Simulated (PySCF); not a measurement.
# C₄H₆ClGa: NMR shifts at several levels of theory

Aim: compute the NMR shifts of C₄H₆ClGa (`ClC1=C[CH2][GaH][CH2]1`) at several levels, and see how far they spread and what each costs.

The runs use PySCF 2.14.0, with density-fitted response routines of our own; the level of theory stands in each step. All values are computed, except where a source is named. Atoms are numbered from 0 throughout.

1 further run of the same task is left out (for a known fault of the program). Runs told in other sessions of the task aren't counted.

## Step 1: The starting structure

12 atoms, charge 0, multiplicity 1; geometry from: GFN2-xTB. The atoms were then displaced at random by about 0.01 Å, so the start is not that level's minimum.

Bonds of the start (Å): Cl0–C1 1.75, C1–C2 1.40, C2–C3 1.38, C3–Ga4 2.21, Ga4–C5 2.22, C5–C1 1.41, C2–H6 1.08, C3–H7 1.10, C3–H8 1.06, Ga4–H9 1.69, C5–H10 1.08, C5–H11 1.08.

## Step 2: Geometry optimisation at PBE0-D3(BJ)/def2-SVP

What the job is given:

```
{"job": {"xc": "PBE0", "basis": "def2-SVP", "d3": "d3bj", "grid": 1, "shake": 0.01, "kind": "geom"}, "charge": 0, "multiplicity": 1}
Cl     1.778970    -0.993850     1.712690
C      0.737500    -0.577480     0.368320
C     -0.649120    -0.665050     0.527140
C     -1.451380    -0.106990    -0.443410
Ga    -0.170880     1.678660    -0.242640
C      1.311540     0.097720    -0.733710
H     -1.014170    -0.988950     1.488830
H     -2.529850    -0.141260    -0.226290
H     -1.270170    -0.317690    -1.466680
H     -0.037150     1.974300     1.418540
H      2.384800     0.201740    -0.702670
H      0.949610    -0.189420    -1.709140
```

On the command line:

```sh
$ OMP_NUM_THREADS=1 python probes_run.py task.json out
```

One launch serves the whole session: the jobs run in the order shown.

The log of the run:

```text
step   0  E = -2539.94233672  max force = 0.043073
step   1  E = -2539.95997672  max force = 0.011889
step   2  E = -2539.96210275  max force = 0.011319
step   3  E = -2539.96371085  max force = 0.008417
step   4  E = -2539.96631504  max force = 0.004730
step   5  E = -2539.96664183  max force = 0.005630
step   6  E = -2539.96706030  max force = 0.003319
step   7  E = -2539.96718082  max force = 0.001608
step   8  E = -2539.96721558  max force = 0.000730
step   9  E = -2539.96723885  max force = 0.000399
step  10  E = -2539.96725228  max force = 0.000301
optimisation converged
```

It took 1.8 min on 1 thread of Arm Neoverse V1, shared host; peak memory 0.54 GiB.

Step by step:

```tsv
step	energy from step 0 (eV)	largest force component (eV/Å)
0	0.0000	2.2149
1	-0.4800	0.6114
2	-0.5379	0.5820
3	-0.5816	0.4328
4	-0.6525	0.2432
5	-0.6614	0.2895
6	-0.6728	0.1707
7	-0.6760	0.0827
8	-0.6770	0.0375
9	-0.6776	0.0205
10	-0.6780	0.0155
```

Distances of close pairs at the start and the end, largest changes first:

```tsv
bond	before (Å)	after (Å)	change (Å)
Ga4–C5	2.222	2.020	-0.202
C3–Ga4	2.206	2.005	-0.202
Ga4–H9	1.693	1.561	-0.132
C2–C3	1.377	1.492	+0.115
C2–Ga4	2.513	2.401	-0.112
C1–Ga4	2.508	2.401	-0.107
C1–C5	1.414	1.485	+0.071
C3–H8	1.060	1.100	+0.040
```

The end geometry stands in the next job.

```tsv
at the end point	value
point group (found at 0.08 Å tolerance)	C1
rotational constants (GHz, main isotopes)	4.291, 1.207, 1.058
dipole moment (D)	1.78
```

## Step 3: NMR shieldings: HF/pcSseg-1

What the job is given:

```
{"job": {"kind": "nmr", "xc": "HF", "basis": "pcSseg-1", "pop": false}, "charge": 0, "multiplicity": 1}
Cl     1.846429    -1.394222     1.565827
C      0.761429    -0.672381     0.414899
C     -0.590632    -0.785571     0.582922
C     -1.494574    -0.057083    -0.354279
Ga    -0.183028     1.450473    -0.190648
C      1.319239     0.185114    -0.661731
H     -0.980861    -1.320164     1.454038
H     -2.519001     0.046353     0.021281
H     -1.502509    -0.452923    -1.380777
H     -0.166376     2.726383     0.707911
H      2.362855     0.468830    -0.488876
H      1.188093    -0.227165    -1.673090
```

With the program's defaults for keys left out, this is: GIAO HF/pcSseg-1 NMR shielding, non-relativistic, gas phase.

The log of the run:

```text
final grid: 102104 points
cycle   1  E = -2537.2770079183  dE =  7.265e-01  |g| = 6.098e-01  |ddm| = 3.276e+00
cycle   2  E = -2537.3472528273  dE = -7.024e-02  |g| = 3.651e-01  |ddm| = 7.687e-01
cycle   3  E = -2537.3672295127  dE = -1.998e-02  |g| = 7.194e-02  |ddm| = 3.219e-01
cycle   4  E = -2537.3693584888  dE = -2.129e-03  |g| = 1.579e-02  |ddm| = 1.404e-01
cycle   5  E = -2537.3694785354  dE = -1.200e-04  |g| = 6.774e-03  |ddm| = 3.548e-02
cycle   6  E = -2537.3695045045  dE = -2.597e-05  |g| = 2.553e-03  |ddm| = 1.411e-02
cycle   7  E = -2537.3695095531  dE = -5.049e-06  |g| = 7.517e-04  |ddm| = 7.887e-03
cycle   8  E = -2537.3695100351  dE = -4.820e-07  |g| = 3.186e-04  |ddm| = 2.229e-03
cycle   9  E = -2537.3695101085  dE = -7.346e-08  |g| = 1.180e-04  |ddm| = 8.070e-04
cycle  10  E = -2537.3695101218  dE = -1.325e-08  |g| = 4.999e-05  |ddm| = 3.437e-04
cycle  11  E = -2537.3695101244  dE = -2.616e-09  |g| = 1.586e-05  |ddm| = 1.684e-04
cycle  12  E = -2537.3695101247  dE = -2.565e-10  |g| = 4.573e-06  |ddm| = 5.737e-05
converged SCF energy = -2537.3695101247

GIAO shielding tensors (ppm)
atom      isotropic    diamagn.    paramagn.     s11        s22        s33       span
  0 Cl     764.939    1146.026    -381.087    578.372    656.536   1059.909    481.537
  1 C       48.284     254.412    -206.128    -80.605     96.346    129.110    209.716
  2 C       61.625     254.734    -193.110    -61.705     88.212    158.367    220.072
  3 C      178.996     249.193     -70.197    166.367    176.225    194.395     28.028
  4 Ga    1690.992    2636.679    -945.687   1420.842   1595.161   2056.974    636.133
  5 C      172.493     247.545     -75.052    161.801    162.525    193.153     31.352
  6 H       25.173      31.170      -5.997     21.088     24.937     29.494      8.406
  7 H       30.534      29.988       0.546     25.339     26.655     39.607     14.267
  8 H       30.612      29.736       0.876     24.819     26.802     40.214     15.395
  9 H       27.912      27.747       0.166     21.211     21.727     40.800     19.589
 10 H       30.387      29.987       0.401     24.852     28.473     37.836     12.984
 11 H       30.174      29.286       0.888     25.225     26.139     39.159     13.934
```

Wall time 11 s (1 thread of Arm Neoverse V1, shared host); peak memory 0.86 GiB.

The references, computed at this level on geometries of the same kind, shield at (ppm): ¹H TMS 31.69, ¹³C TMS 190.8, ⁷¹Ga GaH4- 1839, ³⁵Cl HCl 956. Their shielding less the atom's gives the shift. The references are single molecules in the gas phase. Shifts against hydride references such as AlH4− lie on their own scale. Atoms listed in one row are averaged.

```tsv
atoms	environment	σ (ppm)	δ (ppm)
C1	fully substituted alkene carbon bonded to Cl	48.3	142.6
C2	alkene CH	61.6	129.2
C5	allylic sp3 CH2 bonded to Ga	172.5	18.4
C3	allylic sp3 CH2 bonded to Ga	179.0	11.9
H6	hydrogen on an alkene CH	25.17	6.51
H9	hydrogen on a Ga bonded to 2 C, in a 5-membered ring	27.91	3.77
H10, H11	hydrogen on an allylic sp3 CH2 bonded to Ga	30.28	1.41
H7, H8	hydrogen on an allylic sp3 CH2 bonded to Ga	30.57	1.11
Cl0	chlorine bonded to C	765	191
Ga4	Ga bonded to 2 C, H, in a 5-membered ring	1691	148
```

Ring of atoms C1, C2, C3, Ga4, C5: NICS(0) -10.2, NICS(1) -9.1, NICS(1)zz -10.0 ppm (means of both faces; NICS(1) differs between them: -14.0 and -4.1). The ring holds saturated atoms, so no π current runs round it: these values come from its σ bonds, any local π bonds and neighbouring rings, and say nothing of aromaticity.

The two faces differ (NICS(1)zz -14.9 and -5.1 ppm, in the same order).

## Step 4: Nuclear shieldings: LDA/pcSseg-1

The job, as its differences from that of step 3:

```diff
@@ -1,2 +1,2 @@
-{"job": {"kind": "nmr", "xc": "HF", "basis": "pcSseg-1", "pop": false}, "charge": 0, "multiplicity": 1}
+{"job": {"kind": "nmr", "xc": "LDA", "basis": "pcSseg-1", "pop": false}, "charge": 0, "multiplicity": 1}
 Cl     1.846429    -1.394222     1.565827
```

Method: GIAO LDA/pcSseg-1 NMR shielding, non-relativistic, gas phase.

The log of the run:

```text
coarse grid: 49288 points
cycle   1  E = -2534.6766236928  dE =  1.395e-01  |g| = 1.489e+00  |ddm| = 3.545e+00
cycle   2  E = -2534.0205868729  dE =  6.560e-01  |g| = 2.328e+00  |ddm| = 2.413e+00
cycle   3  E = -2534.8368803152  dE = -8.163e-01  |g| = 4.373e-01  |ddm| = 2.205e+00
cycle   4  E = -2534.8956353422  dE = -5.876e-02  |g| = 1.711e-01  |ddm| = 7.194e-01
cycle   5  E = -2534.9007159961  dE = -5.081e-03  |g| = 7.887e-02  |ddm| = 2.514e-01
cycle   6  E = -2534.9024222163  dE = -1.706e-03  |g| = 3.452e-02  |ddm| = 1.197e-01
cycle   7  E = -2534.9027281132  dE = -3.059e-04  |g| = 7.937e-03  |ddm| = 4.222e-02
cycle   8  E = -2534.9027420015  dE = -1.389e-05  |g| = 2.243e-03  |ddm| = 8.864e-03
cycle   9  E = -2534.9027430219  dE = -1.020e-06  |g| = 7.191e-04  |ddm| = 2.914e-03
final grid: 102104 points
cycle  10  E = -2534.9027407244  dE =  2.460e-07  |g| = 1.267e-03  |ddm| = 2.934e-03
cycle  11  E = -2534.9027396322  dE =  1.092e-06  |g| = 2.485e-03  |ddm| = 4.392e-03
cycle  12  E = -2534.9027411257  dE = -1.494e-06  |g| = 2.438e-04  |ddm| = 2.795e-03
cycle  13  E = -2534.9027411388  dE = -1.314e-08  |g| = 7.276e-05  |ddm| = 3.044e-04
cycle  14  E = -2534.9027411401  dE = -1.298e-09  |g| = 1.252e-05  |ddm| = 7.970e-05
cycle  15  E = -2534.9027411402  dE = -3.001e-11  |g| = 4.223e-06  |ddm| = 1.844e-05
converged SCF energy = -2534.9027411402

GIAO shielding tensors (ppm)
atom      isotropic    diamagn.    paramagn.     s11        s22        s33       span
  0 Cl     615.619    1146.421    -530.802    366.560    507.811    972.486    605.927
  1 C       32.775     257.052    -224.277    -66.209     65.657     98.876    165.085
  2 C       54.154     254.433    -200.279    -48.334     68.297    142.499    190.832
  3 C      150.306     252.089    -101.783    129.283    151.276    170.360     41.077
  4 Ga    1432.202    2638.306   -1206.104   1149.029   1262.532   1885.044    736.015
  5 C      146.766     250.503    -103.736    129.303    142.304    168.691     39.388
  6 H       24.329      30.672      -6.343     20.866     24.384     27.738      6.872
  7 H       28.931      28.806       0.125     24.360     25.874     36.560     12.200
  8 H       29.199      29.185       0.014     24.224     25.227     38.147     13.922
  9 H       26.077      26.659      -0.582     19.169     19.724     39.339     20.171
 10 H       28.897      29.106      -0.210     24.216     27.620     34.854     10.638
 11 H       28.873      28.616       0.257     24.442     24.996     37.181     12.738
```

Run time: 25 s. Hardware: 1 thread of Arm Neoverse V1, shared host; peak memory 0.85 GiB.

In short: δ C1 147.9, C2 126.6, C5 34.0, C3 30.4, H6 6.50, H9 4.75 ppm.

## Step 5: Nuclear shieldings: PBE/pcSseg-1

The job, as its differences from that of step 4:

```diff
@@ -1,2 +1,2 @@
-{"job": {"kind": "nmr", "xc": "LDA", "basis": "pcSseg-1", "pop": false}, "charge": 0, "multiplicity": 1}
+{"job": {"kind": "nmr", "xc": "PBE", "basis": "pcSseg-1", "pop": false}, "charge": 0, "multiplicity": 1}
 Cl     1.846429    -1.394222     1.565827
```

Method: GIAO PBE/pcSseg-1 NMR shielding, non-relativistic, gas phase.

The log of the run:

```text
coarse grid: 49288 points
cycle   1  E = -2539.9273978607  dE =  1.430e-01  |g| = 1.402e+00  |ddm| = 3.543e+00
cycle   2  E = -2539.3446845968  dE =  5.827e-01  |g| = 2.195e+00  |ddm| = 2.366e+00
cycle   3  E = -2540.0844798715  dE = -7.398e-01  |g| = 3.913e-01  |ddm| = 2.095e+00
cycle   4  E = -2540.1312326086  dE = -4.675e-02  |g| = 1.596e-01  |ddm| = 6.612e-01
cycle   5  E = -2540.1360713653  dE = -4.839e-03  |g| = 6.750e-02  |ddm| = 2.300e-01
cycle   6  E = -2540.1373343369  dE = -1.263e-03  |g| = 3.049e-02  |ddm| = 1.049e-01
cycle   7  E = -2540.1375751985  dE = -2.409e-04  |g| = 6.623e-03  |ddm| = 3.710e-02
cycle   8  E = -2540.1375849101  dE = -9.712e-06  |g| = 1.886e-03  |ddm| = 7.461e-03
final grid: 102104 points
cycle   9  E = -2540.1375826958  dE =  1.228e-06  |g| = 3.115e-03  |ddm| = 5.070e-03
cycle  10  E = -2540.1375777958  dE =  4.900e-06  |g| = 5.648e-03  |ddm| = 7.897e-03
cycle  11  E = -2540.1375847531  dE = -6.957e-06  |g| = 4.532e-04  |ddm| = 5.280e-03
cycle  12  E = -2540.1375848022  dE = -4.917e-08  |g| = 1.455e-04  |ddm| = 6.567e-04
cycle  13  E = -2540.1375848083  dE = -6.037e-09  |g| = 2.791e-05  |ddm| = 1.741e-04
cycle  14  E = -2540.1375848085  dE = -1.846e-10  |g| = 6.885e-06  |ddm| = 3.583e-05
converged SCF energy = -2540.1375848085

GIAO shielding tensors (ppm)
atom      isotropic    diamagn.    paramagn.     s11        s22        s33       span
  0 Cl     631.652    1146.793    -515.141    389.008    523.118    982.829    593.821
  1 C       37.896     256.274    -218.377    -57.290     69.378    101.601    158.891
  2 C       57.813     253.476    -195.663    -41.444     72.777    142.106    183.550
  3 C      151.843     251.348     -99.505    131.892    153.433    170.204     38.312
  4 Ga    1481.230    2638.585   -1157.355   1191.693   1332.560   1919.437    727.745
  5 C      148.373     249.881    -101.508    131.789    144.232    169.099     37.310
  6 H       24.788      31.289      -6.501     21.372     24.793     28.199      6.827
  7 H       29.366      29.279       0.088     24.877     26.366     36.857     11.980
  8 H       29.656      29.576       0.080     24.713     25.783     38.473     13.760
  9 H       26.788      27.337      -0.549     19.935     20.475     39.953     20.018
 10 H       29.336      29.565      -0.229     24.713     28.113     35.182     10.469
 11 H       29.339      29.069       0.270     25.014     25.474     37.530     12.516
```

Wall time 28 s (1 thread of Arm Neoverse V1, shared host); peak memory 1 GiB.

In short: δ C1 142.1, C2 122.2, C5 31.7, C3 28.2, H6 6.41, H9 4.41 ppm.

## Step 6: Nuclear shieldings: BLYP/pcSseg-1

The job, as its differences from that of step 5:

```diff
@@ -1,2 +1,2 @@
-{"job": {"kind": "nmr", "xc": "PBE", "basis": "pcSseg-1", "pop": false}, "charge": 0, "multiplicity": 1}
+{"job": {"kind": "nmr", "xc": "BLYP", "basis": "pcSseg-1", "pop": false}, "charge": 0, "multiplicity": 1}
 Cl     1.846429    -1.394222     1.565827
```

Method: GIAO BLYP/pcSseg-1 NMR shielding, non-relativistic, gas phase.

The log of the run:

```text
coarse grid: 49288 points
cycle   1  E = -2540.5867495112  dE =  1.582e-01  |g| = 1.443e+00  |ddm| = 3.540e+00
cycle   2  E = -2539.9159944566  dE =  6.708e-01  |g| = 2.299e+00  |ddm| = 2.490e+00
cycle   3  E = -2540.7514891837  dE = -8.355e-01  |g| = 4.240e-01  |ddm| = 2.231e+00
cycle   4  E = -2540.8076783567  dE = -5.619e-02  |g| = 1.656e-01  |ddm| = 7.086e-01
cycle   5  E = -2540.8127393796  dE = -5.061e-03  |g| = 7.042e-02  |ddm| = 2.370e-01
cycle   6  E = -2540.8141467769  dE = -1.407e-03  |g| = 3.268e-02  |ddm| = 1.124e-01
cycle   7  E = -2540.8144225544  dE = -2.758e-04  |g| = 7.736e-03  |ddm| = 3.965e-02
cycle   8  E = -2540.8144358071  dE = -1.325e-05  |g| = 2.151e-03  |ddm| = 8.453e-03
cycle   9  E = -2540.8144367363  dE = -9.292e-07  |g| = 7.140e-04  |ddm| = 2.721e-03
final grid: 102104 points
cycle  10  E = -2540.8144158754  dE =  2.276e-07  |g| = 1.242e-03  |ddm| = 2.911e-03
cycle  11  E = -2540.8144148448  dE =  1.031e-06  |g| = 2.414e-03  |ddm| = 4.202e-03
cycle  12  E = -2540.8144162609  dE = -1.416e-06  |g| = 2.489e-04  |ddm| = 2.674e-03
cycle  13  E = -2540.8144162751  dE = -1.411e-08  |g| = 7.077e-05  |ddm| = 3.036e-04
cycle  14  E = -2540.8144162763  dE = -1.245e-09  |g| = 1.177e-05  |ddm| = 7.770e-05
cycle  15  E = -2540.8144162763  dE = -2.456e-11  |g| = 3.813e-06  |ddm| = 1.701e-05
converged SCF energy = -2540.8144162763

GIAO shielding tensors (ppm)
atom      isotropic    diamagn.    paramagn.     s11        s22        s33       span
  0 Cl     619.532    1147.138    -527.606    367.662    504.542    986.392    618.730
  1 C       30.554     256.080    -225.526    -66.179     61.262     96.578    162.757
  2 C       52.205     253.465    -201.260    -48.339     67.996    136.959    185.298
  3 C      146.263     250.779    -104.516    125.860    148.023    164.904     39.044
  4 Ga    1471.635    2638.895   -1167.259   1182.061   1323.515   1909.331    727.270
  5 C      142.691     249.664    -106.973    126.086    138.621    163.367     37.281
  6 H       25.005      31.475      -6.470     21.672     24.966     28.376      6.704
  7 H       29.560      29.331       0.230     25.194     26.724     36.763     11.569
  8 H       29.866      29.891      -0.025     25.027     26.096     38.475     13.448
  9 H       26.949      27.747      -0.798     20.086     20.664     40.098     20.012
 10 H       29.509      29.635      -0.126     25.001     28.459     35.066     10.065
 11 H       29.554      29.422       0.132     25.370     25.750     37.543     12.173
```

It took 29 s on 1 thread of Arm Neoverse V1, shared host; peak memory 1 GiB.

In short: δ C1 144.8, C2 123.1, C5 32.6, C3 29.1, H6 6.36, H9 4.41 ppm.

## Step 7: Nuclear shieldings: BP86/pcSseg-1

The job, as its differences from that of step 6:

```diff
@@ -1,2 +1,2 @@
-{"job": {"kind": "nmr", "xc": "BLYP", "basis": "pcSseg-1", "pop": false}, "charge": 0, "multiplicity": 1}
+{"job": {"kind": "nmr", "xc": "BP86", "basis": "pcSseg-1", "pop": false}, "charge": 0, "multiplicity": 1}
 Cl     1.846429    -1.394222     1.565827
```

With the program's defaults for keys left out, this is: GIAO BP86/pcSseg-1 NMR shielding, non-relativistic, gas phase.

The log of the run:

```text
coarse grid: 49288 points
cycle   1  E = -2540.9267888832  dE =  1.451e-01  |g| = 1.397e+00  |ddm| = 3.535e+00
cycle   2  E = -2540.3583229914  dE =  5.685e-01  |g| = 2.185e+00  |ddm| = 2.322e+00
cycle   3  E = -2541.0832346441  dE = -7.249e-01  |g| = 3.825e-01  |ddm| = 2.056e+00
cycle   4  E = -2541.1280350833  dE = -4.480e-02  |g| = 1.582e-01  |ddm| = 6.497e-01
cycle   5  E = -2541.1328901531  dE = -4.855e-03  |g| = 6.498e-02  |ddm| = 2.230e-01
cycle   6  E = -2541.1340679608  dE = -1.178e-03  |g| = 2.964e-02  |ddm| = 1.021e-01
cycle   7  E = -2541.1342961670  dE = -2.282e-04  |g| = 6.611e-03  |ddm| = 3.603e-02
cycle   8  E = -2541.1343058131  dE = -9.646e-06  |g| = 1.823e-03  |ddm| = 7.495e-03
final grid: 102104 points
cycle   9  E = -2541.1342899495  dE =  1.062e-06  |g| = 2.951e-03  |ddm| = 4.669e-03
cycle  10  E = -2541.1342857873  dE =  4.162e-06  |g| = 5.255e-03  |ddm| = 7.220e-03
cycle  11  E = -2541.1342917588  dE = -5.971e-06  |g| = 4.370e-04  |ddm| = 4.818e-03
cycle  12  E = -2541.1342918017  dE = -4.289e-08  |g| = 1.521e-04  |ddm| = 6.343e-04
cycle  13  E = -2541.1342918080  dE = -6.356e-09  |g| = 2.748e-05  |ddm| = 1.730e-04
cycle  14  E = -2541.1342918082  dE = -1.983e-10  |g| = 5.276e-06  |ddm| = 3.557e-05
converged SCF energy = -2541.1342918082

GIAO shielding tensors (ppm)
atom      isotropic    diamagn.    paramagn.     s11        s22        s33       span
  0 Cl     631.372    1146.912    -515.540    387.500    523.012    983.605    596.105
  1 C       37.115     256.758    -219.643    -57.941     68.571    100.714    158.655
  2 C       57.266     254.233    -196.967    -41.844     72.046    141.596    183.439
  3 C      150.884     252.027    -101.143    130.669    152.436    169.548     38.879
  4 Ga    1473.517    2638.671   -1165.154   1183.518   1323.201   1913.833    730.315
  5 C      147.358     250.578    -103.221    130.627    143.176    168.270     37.644
  6 H       24.857      31.288      -6.430     21.456     24.864     28.251      6.795
  7 H       29.407      29.321       0.085     24.937     26.436     36.847     11.910
  8 H       29.702      29.738      -0.036     24.765     25.836     38.505     13.739
  9 H       26.792      27.410      -0.619     19.943     20.486     39.945     20.002
 10 H       29.368      29.594      -0.227     24.758     28.178     35.167     10.409
 11 H       29.385      29.228       0.157     25.065     25.532     37.558     12.494
```

Run time: 28 s. Hardware: 1 thread of Arm Neoverse V1, shared host; peak memory 0.99 GiB.

This run: δ C1 142.6, C2 122.5, C5 32.4, C3 28.9, H6 6.41, H9 4.47 ppm.

## Step 8: Shielding tensors: OPBE/pcSseg-1

The job, as its differences from that of step 7:

```diff
@@ -1,2 +1,2 @@
-{"job": {"kind": "nmr", "xc": "BP86", "basis": "pcSseg-1", "pop": false}, "charge": 0, "multiplicity": 1}
+{"job": {"kind": "nmr", "xc": "OPBE", "basis": "pcSseg-1", "pop": false}, "charge": 0, "multiplicity": 1}
 Cl     1.846429    -1.394222     1.565827
```

Level: GIAO OPBE/pcSseg-1 NMR shielding, non-relativistic, gas phase.

The log of the run:

```text
coarse grid: 49288 points
cycle   1  E = -2541.1290751492  dE =  7.759e-02  |g| = 1.079e+00  |ddm| = 3.545e+00
cycle   2  E = -2540.7756567356  dE =  3.534e-01  |g| = 1.666e+00  |ddm| = 2.033e+00
cycle   3  E = -2541.2453804607  dE = -4.697e-01  |g| = 2.825e-01  |ddm| = 1.685e+00
cycle   4  E = -2541.2674703927  dE = -2.209e-02  |g| = 1.366e-01  |ddm| = 5.028e-01
cycle   5  E = -2541.2716775836  dE = -4.207e-03  |g| = 4.655e-02  |ddm| = 1.887e-01
cycle   6  E = -2541.2722321032  dE = -5.545e-04  |g| = 2.162e-02  |ddm| = 7.017e-02
cycle   7  E = -2541.2723529724  dE = -1.209e-04  |g| = 3.853e-03  |ddm| = 2.636e-02
cycle   8  E = -2541.2723565992  dE = -3.627e-06  |g| = 1.254e-03  |ddm| = 5.294e-03
final grid: 102104 points
cycle   9  E = -2541.2723733764  dE =  4.565e-07  |g| = 1.945e-03  |ddm| = 3.829e-03
cycle  10  E = -2541.2723715934  dE =  1.783e-06  |g| = 3.370e-03  |ddm| = 5.240e-03
cycle  11  E = -2541.2723742184  dE = -2.625e-06  |g| = 2.045e-04  |ddm| = 3.417e-03
cycle  12  E = -2541.2723742285  dE = -1.009e-08  |g| = 5.693e-05  |ddm| = 2.850e-04
cycle  13  E = -2541.2723742295  dE = -9.741e-10  |g| = 1.068e-05  |ddm| = 7.674e-05
converged SCF energy = -2541.2723742295

GIAO shielding tensors (ppm)
atom      isotropic    diamagn.    paramagn.     s11        s22        s33       span
  0 Cl     657.063    1147.296    -490.233    428.228    557.651    985.310    557.082
  1 C       50.988     256.176    -205.188    -38.482     82.674    108.771    147.252
  2 C       67.704     252.634    -184.930    -26.962     81.539    148.535    175.497
  3 C      159.475     251.371     -91.896    141.218    160.946    176.263     35.045
  4 Ga    1516.793    2639.666   -1122.874   1219.246   1379.406   1951.726    732.480
  5 C      156.354     249.578     -93.224    140.676    152.390    175.996     35.320
  6 H       24.838      31.450      -6.612     21.316     24.858     28.340      7.024
  7 H       29.406      29.538      -0.132     24.867     26.275     37.076     12.210
  8 H       29.705      29.412       0.292     24.651     25.866     38.597     13.946
  9 H       27.062      27.233      -0.171     20.296     20.769     40.119     19.823
 10 H       29.397      29.746      -0.349     24.684     28.026     35.481     10.797
 11 H       29.412      28.932       0.480     25.025     25.498     37.714     12.689
```

Run time: 26 s. Hardware: 1 thread of Arm Neoverse V1, shared host; peak memory 0.99 GiB.

This run: δ C1 134.1, C2 117.4, C5 28.8, C3 25.7, H6 6.39, H9 4.17 ppm.

[end of part 1 of 2]
